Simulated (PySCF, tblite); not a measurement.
# C₆H₁₃PSe: geometry, infrared bands and NMR shifts

Wanted: the infrared bands and NMR shifts of C₆H₁₃PSe (`CC[P@]1(=[Se])C[C@H](C)C1`), by calculation.

Computed with tblite 0.8.0 and PySCF 2.14.0, with density-fitted response routines of our own, on a single molecule in the gas phase. Atoms count from 0, in the outputs and in this text.

### Step 1. The starting structure

21 atoms, charge 0, multiplicity 1; geometry from: force field or distance geometry start.

Bonds of the start (Å): C0–C1 1.51, C1–P2 1.78, P2–Se3 1.85, P2–C4 1.83, C4–C5 1.51, C5–C6 1.50, C5–C7 1.51, C7–P2 1.79, C0–H8 1.11, C0–H9 1.10, C0–H10 1.11, C1–H11 1.10, C1–H12 1.13, C4–H13 1.12, C4–H14 1.09, C5–H15 1.11, C6–H16 1.11, C6–H17 1.09, C6–H18 1.12, C7–H19 1.10, C7–H20 1.12.

### Step 2. Relaxing the molecule with GFN2-xTB

Job settings and geometry (Å):

```
{"job": {"kind": "relax", "xc": "GFN2-xTB", "basis": "xTB"}, "charge": 0, "multiplicity": 1}
C      3.181800     0.500800    -0.090700
C      2.005100    -0.443700    -0.059200
P      0.553200     0.201100     0.750500
Se     0.965400     1.191600     2.257100
C     -0.805900    -1.006400     0.550900
C     -1.769800     0.150400     0.483000
C     -2.994700    -0.254100    -0.291700
C     -0.719100     0.922200    -0.288600
H      3.364000     0.924400    -1.101100
H      3.055500     1.270500     0.689200
H      4.087600    -0.091500     0.148600
H      1.827100    -0.842400    -1.066200
H      2.340100    -1.323300     0.571800
H     -0.724300    -1.532300    -0.439300
H     -0.866700    -1.647500     1.432100
H     -1.980400     0.542300     1.505100
H     -2.669500    -0.904000    -1.134300
H     -3.563000     0.617200    -0.622100
H     -3.647600    -0.902000     0.353600
H     -0.740800     0.628300    -1.345600
H     -0.906700     2.015300    -0.149000
```

On the command line:

```console
OMP_NUM_THREADS=1 python probes_run.py task.json out
```

The driver reads the jobs from task.json and runs them one after another.

The program printed:

```text
step      E/eV     max force
  0    -683.52100   11.461
  1    -684.68910    3.994
  2    -684.95736    2.148
  3    -685.16716    0.881
  4    -685.23198    0.732
  5    -685.30449    0.604
  6    -685.33138    0.433
  7    -685.35111    0.308
  8    -685.36397    0.330
  9    -685.37590    0.308
 10    -685.38531    0.311
 11    -685.39457    0.266
 12    -685.40518    0.314
 13    -685.41503    0.214
 14    -685.42257    0.221
 15    -685.42853    0.209
 16    -685.43362    0.234
 17    -685.43829    0.182
 18    -685.44209    0.128
 19    -685.44509    0.110
 20    -685.44806    0.157
 21    -685.45131    0.154
 22    -685.45467    0.139
 23    -685.45800    0.155
 24    -685.46140    0.158
 25    -685.46520    0.152
 26    -685.46955    0.147
 27    -685.47444    0.140
 28    -685.48021    0.208
 29    -685.48739    0.203
 30    -685.49527    0.192
 31    -685.50187    0.220
 32    -685.50766    0.156
 33    -685.51343    0.207
 34    -685.51717    0.205
 35    -685.52085    0.178
 36    -685.52438    0.127
 37    -685.53074    0.184
 38    -685.53296    0.150
 39    -685.53573    0.109
 40    -685.53754    0.111
 41    -685.54043    0.184
 42    -685.54355    0.196
 43    -685.54602    0.159
 44    -685.54718    0.229
 45    -685.55022    0.132
 46    -685.55351    0.143
 47    -685.55735    0.122
 48    -685.56047    0.098
 49    -685.56309    0.099
 50    -685.56484    0.091
 51    -685.56611    0.067
 52    -685.56690    0.160
 53    -685.56828    0.066
 54    -685.56946    0.057
 55    -685.57030    0.062
 56    -685.57100    0.065
 57    -685.57211    0.070
 58    -685.57323    0.070
 59    -685.57433    0.083
 60    -685.57535    0.076
 61    -685.57646    0.063
 62    -685.57748    0.058
 63    -685.57821    0.059
 64    -685.57876    0.057
 65    -685.57932    0.054
 66    -685.57991    0.046
 67    -685.58043    0.038
 68    -685.58080    0.054
 69    -685.58109    0.037
 70    -685.58133    0.029
 71    -685.58152    0.025
 72    -685.58163    0.026
 73    -685.58178    0.031
 74    -685.58204    0.045
 75    -685.58247    0.049
 76    -685.58294    0.041
 77    -685.58330    0.045
 78    -685.58355    0.044
 79    -685.58381    0.039
 80    -685.58412    0.039
 81    -685.58441    0.033
 82    -685.58464    0.041
 83    -685.58485    0.043
 84    -685.58513    0.038
 85    -685.58554    0.044
 86    -685.58601    0.043
 87    -685.58647    0.042
 88    -685.58691    0.049
 89    -685.58741    0.041
 90    -685.58797    0.047
 91    -685.58853    0.046
 92    -685.58912    0.052
 93    -685.58976    0.069
 94    -685.59051    0.070
 95    -685.59118    0.052
 96    -685.59155    0.050
 97    -685.59174    0.031
 98    -685.59188    0.023
 99    -685.59203    0.022
100    -685.59211    0.023
101    -685.59221    0.022
102    -685.59233    0.024
103    -685.59255    0.036
104    -685.59287    0.044
105    -685.59326    0.045
106    -685.59364    0.046
107    -685.59393    0.034
108    -685.59412    0.025
109    -685.59422    0.018
110    -685.59428    0.017
111    -685.59433    0.016
112    -685.59440    0.018
113    -685.59450    0.020
114    -685.59462    0.023
115    -685.59473    0.021
116    -685.59482    0.020
117    -685.59491    0.018
118    -685.59499    0.018
119    -685.59506    0.020
120    -685.59513    0.020
121    -685.59521    0.024
122    -685.59530    0.023
123    -685.59541    0.022
124    -685.59550    0.018
125    -685.59557    0.016
126    -685.59563    0.016
127    -685.59569    0.015
128    -685.59575    0.016
129    -685.59582    0.016
130    -685.59589    0.019
131    -685.59594    0.019
132    -685.59599    0.016
133    -685.59604    0.014
134    -685.59609    0.014
135    -685.59613    0.013
136    -685.59616    0.008
```

Step by step: (not every step is listed)

```csv
step,energy from step 0 (eV),largest force (eV/Å)
0,0.0000,11.4615
1,-1.1681,3.9942
2,-1.4364,2.1484
3,-1.6462,0.8809
4,-1.7110,0.7319
5,-1.7835,0.6040
6,-1.8104,0.4333
7,-1.8301,0.3080
8,-1.8430,0.3300
20,-1.9271,0.1572
32,-1.9867,0.1558
44,-2.0262,0.2288
56,-2.0500,0.0646
68,-2.0598,0.0543
80,-2.0631,0.0387
92,-2.0681,0.0519
104,-2.0719,0.0437
116,-2.0738,0.0204
128,-2.0747,0.0163
131,-2.0749,0.0186
132,-2.0750,0.0156
133,-2.0750,0.0139
134,-2.0751,0.0142
135,-2.0751,0.0132
136,-2.0752,0.0080
```

Distances of close pairs at the start and the end, largest changes first:

```csv
bond,before (Å),after (Å),change (Å)
P2–Se3,1.850,2.088,+0.238
C1–P2,1.783,1.846,+0.063
P2–C7,1.794,1.857,+0.063
C4–C5,1.507,1.547,+0.040
C1–H12,1.133,1.094,-0.040
C6–H18,1.124,1.088,-0.036
C4–H13,1.124,1.090,-0.034
C5–C7,1.515,1.547,+0.032
```

The final coordinates are the input of the step that follows.

### Step 3. Infrared spectrum with GFN2-xTB

Job settings and geometry (Å):

```
{"job": {"kind": "ir", "xc": "GFN2-xTB", "basis": "xTB"}, "charge": 0, "multiplicity": 1}
C      2.881406     0.478815    -0.442837
C      1.876368    -0.593577    -0.051882
P      0.597053     0.144968     1.055966
Se     1.312823     0.982034     2.829696
C     -0.891970    -0.966007     1.099342
C     -1.749873     0.133747     0.430302
C     -2.594277    -0.356196    -0.733011
C     -0.614102     1.100843     0.021935
H      2.392387     1.275333    -1.002152
H      3.324295     0.914171     0.451589
H      3.676654     0.059079    -1.055033
H      1.383005    -1.024042    -0.926066
H      2.361971    -1.393808     0.513582
H     -0.782714    -1.859286     0.483735
H     -1.215060    -1.256348     2.097487
H     -2.396243     0.606723     1.172846
H     -1.970898    -0.836140    -1.485596
H     -3.116081     0.478020    -1.197452
H     -3.334494    -1.075571    -0.388930
H     -0.389666     1.068164    -1.044483
H     -0.759504     2.136022     0.325196
```

The program printed:

```text
mode    cm-1     km/mol
  1     -14.2      1.40
  2      63.7      0.35
  3     120.1      1.40
  4     132.4      1.42
  5     149.9      0.85
  6     167.9      2.02
  7     223.9      0.31
  8     239.3      1.67
  9     292.3      1.50
 10     337.3      1.40
 11     374.4      2.65
 12     430.5      2.20
 13     556.7     45.38
 14     682.5     43.87
 15     705.3     14.77
 16     718.7     18.10
 17     736.5     32.08
 18     774.0    118.57
 19     844.4    104.76
 20     879.9     14.68
 21     951.6      1.77
 22     958.4     10.62
 23     980.0     59.07
 24     992.8     17.62
 25    1002.9      2.54
 26    1066.0      7.86
 27    1092.6      0.06
 28    1121.9      3.86
 29    1161.7      0.83
 30    1176.1     14.20
 31    1191.3      0.30
 32    1207.0      4.19
 33    1231.5      2.21
 34    1272.2      1.95
 35    1311.9      3.94
 36    1403.0      7.69
 37    1411.8      3.54
 38    1420.2      3.20
 39    1424.6      3.30
 40    1427.5      1.90
 41    1485.3      4.62
 42    1488.3      7.56
 43    1497.3      4.04
 44    1498.1      1.59
 45    2945.2     11.05
 46    2949.9     12.10
 47    2961.6      6.37
 48    2972.2      4.60
 49    2974.4     31.27
 50    3000.2      9.47
 51    3001.5     10.92
 52    3017.7     21.02
 53    3023.5     35.96
 54    3025.2     23.90
 55    3031.9     26.39
 56    3032.0     23.64
 57    3036.5     25.88
```

Which atoms move in the most intense modes:

```csv
cm⁻¹,km/mol,atoms
557,45.4,P2 47 %
682,43.9,"C1 34 %, P2 28 %"
736,32.1,"C4 26 %, H13 18 %, P2 10 %"
774,118.6,"P2 18 %, C7 13 %, H12 13 %, H11 11 %"
844,104.8,"C4 15 %, C7 15 %, H20 14 %, H14 14 %"
980,59.1,"H12 16 %, H13 16 %, H14 13 %"
2974,31.3,"H19 45 %, H13 36 %, H15 10 %"
3024,36.0,H16 87 %
```

### Step 4. Shielding tensors: PBE0/pcSseg-1

Settings changed since step 3:

```diff
@@ -1,2 +1,2 @@
-{"job": {"kind": "ir", "xc": "GFN2-xTB", "basis": "xTB"}, "charge": 0, "multiplicity": 1}
+{"job": {"kind": "nmr", "xc": "PBE0", "basis": "pcSseg-1"}, "charge": 0, "multiplicity": 1}
 C      2.881406     0.478815    -0.442837
```

Method: GIAO PBE0/pcSseg-1 NMR shielding, non-relativistic, gas phase.

The program printed:

```text
coarse grid: 76960 points
cycle   1  E = -2978.3181246586  dE = -8.144e-02  |g| = 7.637e-01  |ddm| = 4.259e+00
cycle   2  E = -2978.3132042739  dE =  4.920e-03  |g| = 5.583e-01  |ddm| = 1.310e+00
cycle   3  E = -2978.3776539229  dE = -6.445e-02  |g| = 2.114e-01  |ddm| = 9.261e-01
cycle   4  E = -2978.3885999144  dE = -1.095e-02  |g| = 5.542e-02  |ddm| = 3.285e-01
cycle   5  E = -2978.3892184124  dE = -6.185e-04  |g| = 1.701e-02  |ddm| = 9.219e-02
cycle   6  E = -2978.3893095617  dE = -9.115e-05  |g| = 2.559e-03  |ddm| = 3.124e-02
cycle   7  E = -2978.3893111615  dE = -1.600e-06  |g| = 1.050e-03  |ddm| = 4.269e-03
final grid: 162088 points
cycle   8  E = -2978.3893888955  dE =  7.068e-08  |g| = 1.372e-03  |ddm| = 3.783e-03
cycle   9  E = -2978.3893884675  dE =  4.280e-07  |g| = 1.864e-03  |ddm| = 3.256e-03
cycle  10  E = -2978.3893893632  dE = -8.957e-07  |g| = 1.305e-04  |ddm| = 1.948e-03
cycle  11  E = -2978.3893893663  dE = -3.045e-09  |g| = 1.302e-05  |ddm| = 1.305e-04
cycle  12  E = -2978.3893893663  dE = -3.729e-11  |g| = 7.927e-06  |ddm| = 2.974e-05
converged SCF energy = -2978.3893893663

GIAO shielding tensors (ppm)
atom      isotropic    diamagn.    paramagn.     s11        s22        s33       span
  0 C      179.175     246.103     -66.928    172.505    178.533    186.488     13.983
  1 C      148.076     255.045    -106.969    132.184    139.801    172.245     40.060
  2 P      277.898     964.462    -686.564    177.256    232.490    423.949    246.693
  3 Se    2129.099    3000.782    -871.684   1981.499   2069.339   2336.458    354.959
  4 C      137.979     257.242    -119.263    114.756    127.205    171.975     57.219
  5 C      161.350     253.093     -91.743    153.427    162.715    167.907     14.480
  6 C      159.930     245.947     -86.017    146.736    148.754    184.300     37.564
  7 C      139.352     255.743    -116.391    115.182    128.744    174.129     58.947
  8 H       31.045      29.926       1.119     26.139     30.154     36.841     10.702
  9 H       29.777      28.569       1.208     23.144     31.638     34.549     11.405
 10 H       30.541      26.957       3.585     25.493     27.052     39.079     13.586
 11 H       29.792      33.749      -3.957     25.206     29.393     34.777      9.572
 12 H       29.998      30.767      -0.769     26.500     28.273     35.221      8.722
 13 H       29.502      33.434      -3.933     26.515     28.717     33.273      6.758
 14 H       29.056      32.076      -3.020     25.568     28.007     33.594      8.026
 15 H       28.784      32.435      -3.652     24.273     28.419     33.659      9.386
 16 H       30.829      30.632       0.197     26.801     30.575     35.110      8.309
 17 H       30.357      28.706       1.650     25.866     27.467     37.737     11.871
 18 H       30.351      28.385       1.966     25.784     27.442     37.826     12.042
 19 H       29.533      33.749      -4.216     25.966     29.584     33.049      7.082
 20 H       29.225      32.396      -3.171     25.922     28.296     33.457      7.535
```

Run time: 65 s. Hardware: 1 thread of Arm Neoverse V1, shared host; peak memory 1.1 GiB.

Shifts follow as δ = σ(reference) − σ, with reference shieldings (ppm) from runs at the same level and on the same kind of geometry: 1H TMS 31.72, 13C TMS 186.9, 31P H3PO4 318.4, 77Se Me2Se 1758. The references are single molecules in the gas phase, so shifts against H2O, NH3, PH3, H3PO4 or CFCl3 are not on the usual liquid scales and can be off by tens of ppm. Atoms listed in one row are averaged.

```csv
atoms,environment,σ (ppm),δ (ppm)
"C4, C7",sp3 CH2 bonded to P,138.7,48.3
C1,sp3 CH2 bonded to P,148.1,38.8
C6,methyl carbon,159.9,27.0
C5,sp3 CH in a ring,161.3,25.6
C0,methyl carbon,179.2,7.7
H15,hydrogen on an sp3 CH in a ring,28.78,2.93
"H14, H20",hydrogen on an sp3 CH2 bonded to P,29.14,2.58
"H13, H19",hydrogen on an sp3 CH2 bonded to P,29.52,2.20
"H11, H12",hydrogen on an sp3 CH2 bonded to P,29.90,1.82
"H8, H9, H10",hydrogen on a methyl carbon,30.45,1.26
"H16, H17, H18",hydrogen on a methyl carbon,30.51,1.20
P2,"phosphorus bonded to 3 C, Se, in a 4-membered ring",277.9,40.5
Se3,selenium bonded to P,2129,-371
```

Charges from the same density, by scheme (e):

```csv
atoms,Mulliken,IAO,Hirshfeld,ESP fit
C0,-0.28,-0.42,-0.12,-0.31
C1,-0.39,-0.46,-0.10,0.01
P2,0.41,0.98,0.33,-0.04
Se3,-0.42,-0.56,-0.32,-0.29
"C4, C7",-0.28,-0.49,-0.11,-0.21
C5,-0.35,-0.10,-0.02,0.25
C6,-0.20,-0.42,-0.12,-0.59
```

Mayer bond orders: C0–C1 1.04, C1–P2 0.93, P2–Se3 1.59, P2–C4 0.92, C4–C5 0.98, C5–C6 1.04, C5–C7 0.98, C7–P2 0.91.

Ring of atoms P2, C4, C5, C7: NICS(0) -0.6, NICS(1) -0.5, NICS(1)zz 5.2 ppm (means of both faces).

The fields below are evaluated on a grid from the run's orbitals.

Frontier orbitals at PBE0/pcSseg-1, with the share of their density that lies nearest to each atom:

```csv
orbital,energy (eV),lies on
HOMO,-5.94,Se3 80 %; P2 6 %
LUMO,0.64,P2 28 %; Se3 20 %; C7 9 %
```

ELF in a plane through or near 6 of the atoms.

Values, 10 rows by 14 columns:
```
0.00 0.00 0.00 0.00 0.00 0.00 0.00 0.00 0.00 0.00 0.00 0.00 0.00 0.00
0.00 0.00 0.00 0.00 0.00 0.02 0.01 0.00 0.00 0.00 0.00 0.00 0.00 0.00
0.00 0.00 0.00 0.00 0.05 0.22 0.06 0.10 0.99 0.93 0.00 0.00 0.00 0.00
0.00 0.00 0.00 0.00 0.01 0.05 0.23 0.49 0.97 0.77 0.01 0.00 0.00 0.00
0.00 0.00 0.01 0.02 0.63 0.65 0.53 0.71 0.35 0.28 0.09 0.47 0.01 0.00
0.00 0.00 0.37 0.50 0.75 0.10 0.42 0.03 0.06 0.35 0.98 1.00 0.27 0.00
0.00 0.01 0.99 0.99 0.23 0.43 0.46 0.00 0.59 1.00 0.42 0.17 0.01 0.00
0.00 0.00 0.10 0.21 0.02 0.00 0.00 0.00 0.14 0.76 0.06 0.01 0.00 0.00
0.00 0.00 0.00 0.00 0.00 0.00 0.00 0.00 0.00 0.00 0.00 0.00 0.00 0.00
0.00 0.00 0.00 0.00 0.00 0.00 0.00 0.00 0.00 0.00 0.00 0.00 0.00 0.00
```
The map spans 12.5 Å across and 10.1 Å up, centred on the molecule. Atoms in the plane (x, y in Å): C1 (-1.8, 0.0), C4 (1.0, 1.2), H10 (-3.7, -1.1), H14 (1.3, 2.2), H16 (2.1, -1.4), H18 (3.4, -0.3).

log10 of the density (e/Å³) in the same plane.

Values, 10 rows by 14 columns:
```
-4.0 -4.0 -4.0 -4.0 -4.0 -4.0 -4.0 -4.0 -4.0 -4.0 -4.0 -4.0 -4.0 -4.0
-4.0 -4.0 -4.0 -4.0 -3.2 -2.7 -2.8 -3.3 -3.2 -3.5 -4.0 -4.0 -4.0 -4.0
-4.0 -4.0 -4.0 -3.3 -2.3 -1.8 -1.9 -1.6 -0.9 -1.4 -3.0 -4.0 -4.0 -4.0
-4.0 -4.0 -3.7 -2.7 -1.8 -1.4 -1.1 -0.5  0.2 -0.7 -2.4 -3.5 -4.0 -4.0
-4.0 -3.8 -2.5 -1.7 -0.6 -0.2 -0.5 -0.1  0.2 -0.7 -1.4 -1.8 -2.9 -4.0
-4.0 -3.1 -1.5 -0.6 -0.1  0.4 -0.5 -1.3 -1.0 -0.5  0.1 -0.5 -2.1 -4.0
-4.0 -2.9 -1.1 -0.2 -0.9 -1.0 -1.3 -2.1 -1.1  0.2 -0.4 -1.4 -2.6 -4.0
-4.0 -3.7 -2.4 -2.0 -2.2 -2.6 -2.9 -2.9 -2.1 -1.4 -1.8 -2.5 -3.5 -4.0
-4.0 -4.0 -4.0 -3.8 -3.9 -4.0 -4.0 -4.0 -3.6 -3.2 -3.4 -3.9 -4.0 -4.0
-4.0 -4.0 -4.0 -4.0 -4.0 -4.0 -4.0 -4.0 -4.0 -4.0 -4.0 -4.0 -4.0 -4.0
```
The map spans 12.5 Å across and 10.1 Å up, centred on the molecule. Atoms in the plane (x, y in Å): C1 (-1.8, 0.0), C4 (1.0, 1.2), H10 (-3.7, -1.1), H14 (1.3, 2.2), H16 (2.1, -1.4), H18 (3.4, -0.3).

On the surface of density 0.002 e/bohr³ the electrostatic potential runs from -1.36 V near Se3 to 1.21 V near H11.

### Step 5. Summary of results

| quantity | value |
| --- | --- |
| strongest single infrared mode (GFN2-xTB) | 774 cm⁻¹, 119 km/mol |
| zero-point energy (GFN2-xTB) | 110.3 kcal/mol |
| 13C shifts against TMS (PBE0/pcSseg-1, means over atoms taken as alike) | 48.3, 38.8, 27.0, 25.6, 7.7 ppm |
| 1H shifts against TMS (PBE0/pcSseg-1, means over atoms taken as alike) | 2.93, 2.58, 2.20, 1.82, 1.26, 1.20 ppm |
| 31P shifts against H3PO4 (PBE0/pcSseg-1) | 40.5 ppm |
| 77Se shifts against Me2Se (PBE0/pcSseg-1) | -371 ppm |
| surface potential, least and greatest | -1.36 V and 1.21 V |

In words: The optimisation took 136 steps and gained 2.075 eV; among the close pairs (by a distance rule), P2–Se3 changed most, from 1.850 to 2.088 Å. The lowest mode is slightly imaginary (14i cm⁻¹), a soft motion within the noise of the Hessian, so the minimum is not strictly shown. The strongest single mode, at 774 cm⁻¹, has its largest shares on P2, C7, H12 and H11 (the list is cut at 4 atoms). Unscaled tight-binding wavenumbers are off by several per cent, some by more. Its intensities can rank the bands wrongly. At PBE0/pcSseg-1: The widest tensor belongs to Se3: span 355 ppm, with a paramagnetic part of -872 ppm. Spin-orbit coupling is left out, which matters for shieldings and couplings at and beside the heavy atoms.
